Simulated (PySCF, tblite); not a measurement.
# C4H5BrOSi: geometry, infrared bands and NMR shifts

What infrared bands and NMR shifts should C4H5BrOSi (`CC(=O)C#C[SiH2]Br`) show?

The runs use tblite 0.8.0 and PySCF 2.14.0, with density-fitted response routines of our own; the level of theory stands in each step. All values are computed, except where a source is named. Atoms are numbered from 0 throughout.

**1. The starting structure**

12 atoms, charge 0, multiplicity 1; geometry from: force field or distance geometry start.

Bonds of the start (Å): C0–C1 1.48, C1–O2 1.23, C1–C3 1.45, C3–C4 1.20, C4–Si5 1.86, Si5–Br6 2.22, C0–H7 1.10, C0–H8 1.09, C0–H9 1.11, Si5–H10 1.49, Si5–H11 1.49.

**2. Geometry optimisation with GFN2-xTB**

Job settings and geometry (Å):

```
{"job": {"kind": "relax", "xc": "GFN2-xTB", "basis": "xTB"}, "charge": 0, "multiplicity": 1}
C     -2.451700     0.357200    -0.225900
C     -1.561000    -0.764600     0.160600
O     -1.943300    -1.877400     0.521200
C     -0.136000    -0.490600     0.117100
C      1.045200    -0.282000     0.098300
Si     2.877600     0.036300     0.041200
Br     3.198200     2.128600    -0.630300
H     -2.302500     1.215200     0.449400
H     -2.251500     0.652800    -1.256500
H     -3.506700     0.035300    -0.147200
H      3.552000    -0.879900    -0.913900
H      3.480700    -0.131400     1.392400
```

Command:

```
$ OMP_NUM_THREADS=1 python probes_run.py task.json out
```

This one command runs all jobs of the session in turn.

Output:

```text
step      E/eV     max force
  0    -570.27876    2.036
  1    -570.27851    2.910
  2    -570.34337    0.703
  3    -570.34676    0.854
  4    -570.35579    0.210
  5    -570.35972    0.174
  6    -570.36285    0.204
  7    -570.36560    0.151
  8    -570.36748    0.097
  9    -570.36890    0.097
 10    -570.36974    0.069
 11    -570.37016    0.046
 12    -570.37043    0.043
 13    -570.37074    0.070
 14    -570.37106    0.078
 15    -570.37130    0.052
 16    -570.37141    0.025
 17    -570.37147    0.025
 18    -570.37156    0.037
 19    -570.37169    0.047
 20    -570.37184    0.044
 21    -570.37196    0.029
 22    -570.37206    0.030
 23    -570.37218    0.036
 24    -570.37239    0.053
 25    -570.37272    0.067
 26    -570.37313    0.073
 27    -570.37351    0.056
 28    -570.37376    0.049
 29    -570.37392    0.037
 30    -570.37405    0.031
 31    -570.37417    0.033
 32    -570.37428    0.034
 33    -570.37439    0.033
 34    -570.37451    0.029
 35    -570.37462    0.035
 36    -570.37473    0.032
 37    -570.37483    0.029
 38    -570.37492    0.028
 39    -570.37500    0.028
 40    -570.37507    0.031
 41    -570.37515    0.027
 42    -570.37525    0.036
 43    -570.37535    0.031
 44    -570.37544    0.029
 45    -570.37553    0.034
 46    -570.37562    0.030
 47    -570.37570    0.028
 48    -570.37574    0.017
 49    -570.37576    0.016
 50    -570.37579    0.015
 51    -570.37581    0.017
 52    -570.37583    0.012
 53    -570.37584    0.013
 54    -570.37585    0.011
 55    -570.37586    0.009
```

Relaxation path: (not every step is listed)

| step | energy from step 0 (eV) | largest force (eV/Å) |
| --- | --- | --- |
| 0 | 0.0000 | 2.0358 |
| 1 | 0.0003 | 2.9101 |
| 2 | -0.0646 | 0.7031 |
| 3 | -0.0680 | 0.8545 |
| 4 | -0.0770 | 0.2095 |
| 5 | -0.0810 | 0.1737 |
| 6 | -0.0841 | 0.2038 |
| 7 | -0.0868 | 0.1506 |
| 8 | -0.0887 | 0.0971 |
| 12 | -0.0917 | 0.0434 |
| 16 | -0.0926 | 0.0249 |
| 20 | -0.0931 | 0.0439 |
| 24 | -0.0936 | 0.0535 |
| 28 | -0.0950 | 0.0488 |
| 32 | -0.0955 | 0.0344 |
| 36 | -0.0960 | 0.0317 |
| 40 | -0.0963 | 0.0310 |
| 44 | -0.0967 | 0.0292 |
| 48 | -0.0970 | 0.0171 |
| 50 | -0.0970 | 0.0145 |
| 51 | -0.0970 | 0.0166 |
| 52 | -0.0971 | 0.0118 |
| 53 | -0.0971 | 0.0134 |
| 54 | -0.0971 | 0.0112 |
| 55 | -0.0971 | 0.0094 |

Distances of close pairs at the start and the end, largest changes first:

| bond | before (Å) | after (Å) | change (Å) |
| --- | --- | --- | --- |
| Si5–H11 | 1.489 | 1.453 | -0.036 |
| Si5–H10 | 1.485 | 1.453 | -0.032 |
| C1–O2 | 1.231 | 1.206 | -0.025 |
| C0–C1 | 1.484 | 1.505 | +0.022 |
| C0–H9 | 1.106 | 1.087 | -0.019 |
| C4–Si5 | 1.861 | 1.846 | -0.015 |
| C0–H7 | 1.102 | 1.089 | -0.013 |
| C3–C4 | 1.200 | 1.209 | +0.009 |

The end geometry stands in the next job.

**3. Harmonic vibrations with GFN2-xTB**

Job settings and geometry (Å):

```
{"job": {"kind": "ir", "xc": "GFN2-xTB", "basis": "xTB"}, "charge": 0, "multiplicity": 1}
C     -2.389759     0.370941    -0.225908
C     -1.563877    -0.818417     0.185792
O     -2.012771    -1.886674     0.519802
C     -0.145220    -0.556163     0.143011
C      1.048693    -0.369831     0.119034
Si     2.856360    -0.001508     0.054473
Br     3.007598     2.111884    -0.629167
H     -2.173203     1.211067     0.432120
H     -2.124072     0.666867    -1.239633
H     -3.446963     0.124012    -0.176474
H      3.507894    -0.809152    -0.962759
H      3.436518    -0.043710     1.386072
```

Output:

```text
mode    cm-1     km/mol
  1      12.0     15.70
  2      39.5      7.58
  3      89.0      0.01
  4     109.1      1.07
  5     110.2      1.35
  6     245.1      0.92
  7     246.2     11.38
  8     351.6     27.74
  9     412.5     15.07
 10     480.2    111.77
 11     527.4      9.51
 12     567.1      6.75
 13     574.7      0.28
 14     611.2     14.30
 15     710.8    536.49
 16     749.5    282.22
 17     908.9     58.32
 18     983.7     24.60
 19     984.6     22.15
 20    1180.5    264.85
 21    1364.9     31.00
 22    1443.1     16.21
 23    1444.8     12.84
 24    1742.2    386.27
 25    2275.5      0.51
 26    2348.4    284.93
 27    2357.5    155.84
 28    3019.9      5.84
 29    3029.0      4.79
 30    3058.4     13.10
```

The strongest bands and the atoms that carry them (share of the mass-weighted mode):

```csv
cm⁻¹,km/mol,atoms
480,111.8,"H11 35 %, H10 35 %, Si5 16 %, C4 12 %"
711,536.5,"H10 42 %, H11 42 %, Si5 11 %"
750,282.2,"H11 48 %, H10 48 %"
909,58.3,"C4 24 %, C3 23 %, C0 20 %, O2 11 %"
1180,264.9,"C1 59 %, H9 14 %, C0 11 %"
1742,386.3,"C1 61 %, O2 38 %"
2348,284.9,"H10 49 %, H11 46 %"
2358,155.8,"H11 50 %, H10 48 %"
```

**4. Shielding tensors: PBE0/pcSseg-1**

The job, as its differences from that of step 3:

```diff
@@ -1,2 +1,2 @@
-{"job": {"kind": "ir", "xc": "GFN2-xTB", "basis": "xTB"}, "charge": 0, "multiplicity": 1}
+{"job": {"kind": "nmr", "xc": "PBE0", "basis": "pcSseg-1"}, "charge": 0, "multiplicity": 1}
 C     -2.389759     0.370941    -0.225908
```

Level: GIAO PBE0/pcSseg-1 NMR shielding, non-relativistic, gas phase.

Output:

```text
coarse grid: 52008 points
cycle   1  E = -3093.1408087407  dE = -2.632e-01  |g| = 1.055e+00  |ddm| = 3.538e+00
cycle   2  E = -3092.7063368030  dE =  4.345e-01  |g| = 1.717e+00  |ddm| = 3.247e+00
cycle   3  E = -3093.2554850814  dE = -5.491e-01  |g| = 4.128e-01  |ddm| = 2.721e+00
cycle   4  E = -3093.2870831737  dE = -3.160e-02  |g| = 8.711e-02  |ddm| = 4.642e-01
cycle   5  E = -3093.2886992306  dE = -1.616e-03  |g| = 2.645e-02  |ddm| = 1.129e-01
cycle   6  E = -3093.2888000040  dE = -1.008e-04  |g| = 1.686e-02  |ddm| = 3.122e-02
cycle   7  E = -3093.2888707929  dE = -7.079e-05  |g| = 3.895e-03  |ddm| = 1.354e-02
cycle   8  E = -3093.2888737681  dE = -2.975e-06  |g| = 9.391e-04  |ddm| = 4.108e-03
final grid: 107904 points
cycle   9  E = -3093.2888922330  dE =  4.083e-07  |g| = 1.766e-03  |ddm| = 3.198e-03
cycle  10  E = -3093.2888901290  dE =  2.104e-06  |g| = 3.702e-03  |ddm| = 5.302e-03
cycle  11  E = -3093.2888928471  dE = -2.718e-06  |g| = 2.388e-04  |ddm| = 3.725e-03
cycle  12  E = -3093.2888928584  dE = -1.129e-08  |g| = 5.112e-05  |ddm| = 2.367e-04
cycle  13  E = -3093.2888928590  dE = -6.166e-10  |g| = 1.226e-05  |ddm| = 4.051e-05
converged SCF energy = -3093.2888928590

GIAO shielding tensors (ppm)
atom      isotropic    diamagn.    paramagn.     s11        s22        s33       span
  0 C      150.671     253.392    -102.720    124.687    134.919    192.408     67.720
  1 C       -0.628     245.449    -246.077   -105.277      2.858    100.536    205.814
  2 O     -379.545     396.714    -776.259  -1011.949   -479.982    353.297   1365.245
  3 C       75.748     268.788    -193.041    -23.240     -9.642    260.125    283.365
  4 C       92.073     260.441    -168.368     23.550     25.908    226.761    203.212
  5 Si     393.134     879.630    -486.496    372.076    375.120    432.207     60.130
  6 Br    2714.011    3125.710    -411.699   2505.184   2765.413   2871.437    366.253
  7 H       29.144      30.110      -0.966     26.113     29.628     31.690      5.577
  8 H       29.143      30.030      -0.887     26.113     29.621     31.694      5.581
  9 H       29.508      28.443       1.065     26.336     27.290     34.897      8.561
 10 H       26.225      27.503      -1.279     21.732     24.428     32.514     10.782
 11 H       26.224      27.553      -1.329     21.731     24.427     32.514     10.783
```

Wall time 45 s (1 thread of Arm Neoverse N1, shared host); peak memory 0.77 GiB.

Shifts follow as δ = σ(reference) − σ, with reference shieldings (ppm) from runs at the same level and on the same kind of geometry: 1H TMS 31.72, 13C TMS 186.9, 29Si TMS 349.2, 17O H2O 336.1, 79Br HBr 2622. The references are single molecules in the gas phase, so shifts against H2O, NH3, PH3, H3PO4 or CFCl3 are not on the usual liquid scales and can be off by tens of ppm. Atoms listed in one row are averaged.

```csv
atoms,environment,σ (ppm),δ (ppm),δ scaled to CDCl3
C1,carbonyl carbon of an ynone,-0.6,187.6,181.1
C3,alkyne carbon,75.7,111.2,106.6
C4,alkyne carbon,92.1,94.9,90.7
C0,methyl carbon α to a carbonyl,150.7,36.3,33.5
"H10, H11","hydrogen on a silicon bonded to C, Br",26.22,5.49,–
"H7, H8, H9",hydrogen on a methyl carbon α to a carbonyl,29.26,2.45,2.42
O2,ketone oxygen,-379.5,715.6,–
Si5,"silicon bonded to C, Br, 2 H",393.1,-44.0,–
Br6,bromine bonded to Si,2714,-92,–
```

The scaled column applies a straight-line fit of computed shieldings to shifts measured in CDCl3, with any fitted terms for Cl, Br or S neighbours (root-mean-square error 0.16 ppm for H, 1.9 ppm for C).

Charges from the same density, by scheme (e):

```csv
atoms,Mulliken,IAO,Hirshfeld,ESP fit
C0,-0.28,-0.47,-0.12,-0.76
C1,0.15,0.38,0.18,0.89
O2,-0.32,-0.37,-0.22,-0.49
C3,0.14,-0.04,-0.02,-0.39
C4,-0.41,-0.32,-0.14,0.05
Si5,0.75,0.76,0.37,0.13
Br6,-0.35,-0.26,-0.11,-0.14
```

Mayer bond orders: C0–C1 1.03, C1–O2 2.00, C1–C3 0.92, C3–C4 2.39, C4–Si5 0.99, Si5–Br6 0.94.

**5. Outcome**

| quantity | value |
| --- | --- |
| strongest single infrared mode (GFN2-xTB) | 711 cm⁻¹, 536 km/mol |
| zero-point energy (GFN2-xTB) | 45.7 kcal/mol |
| 13C shifts against TMS (PBE0/pcSseg-1) | 187.6, 111.2, 94.9, 36.3 ppm |
| 1H shifts against TMS (PBE0/pcSseg-1, means over atoms taken as alike) | 5.49, 2.45 ppm |
| 17O shifts against H2O (PBE0/pcSseg-1) | 715.6 ppm |
| 29Si shifts against TMS (PBE0/pcSseg-1) | -44.0 ppm |
| 79Br shifts against HBr (PBE0/pcSseg-1) | -92 ppm |

Over 55 steps the energy fell by 0.097 eV; of the close pairs, Si5–H11 changed most, 1.489 to 1.453 Å. No mode is imaginary among the 30: a minimum at this level. The strongest single mode, at 711 cm⁻¹, moves mainly H10 and H11. Unscaled tight-binding wavenumbers are off by several per cent, some by more. Its intensities can rank the bands wrongly. At PBE0/pcSseg-1: Shielding is most anisotropic at O2 (span 1365 ppm, paramagnetic term -776 ppm). Spin-orbit coupling is left out, which matters for shieldings and couplings at and beside the heavy atoms.
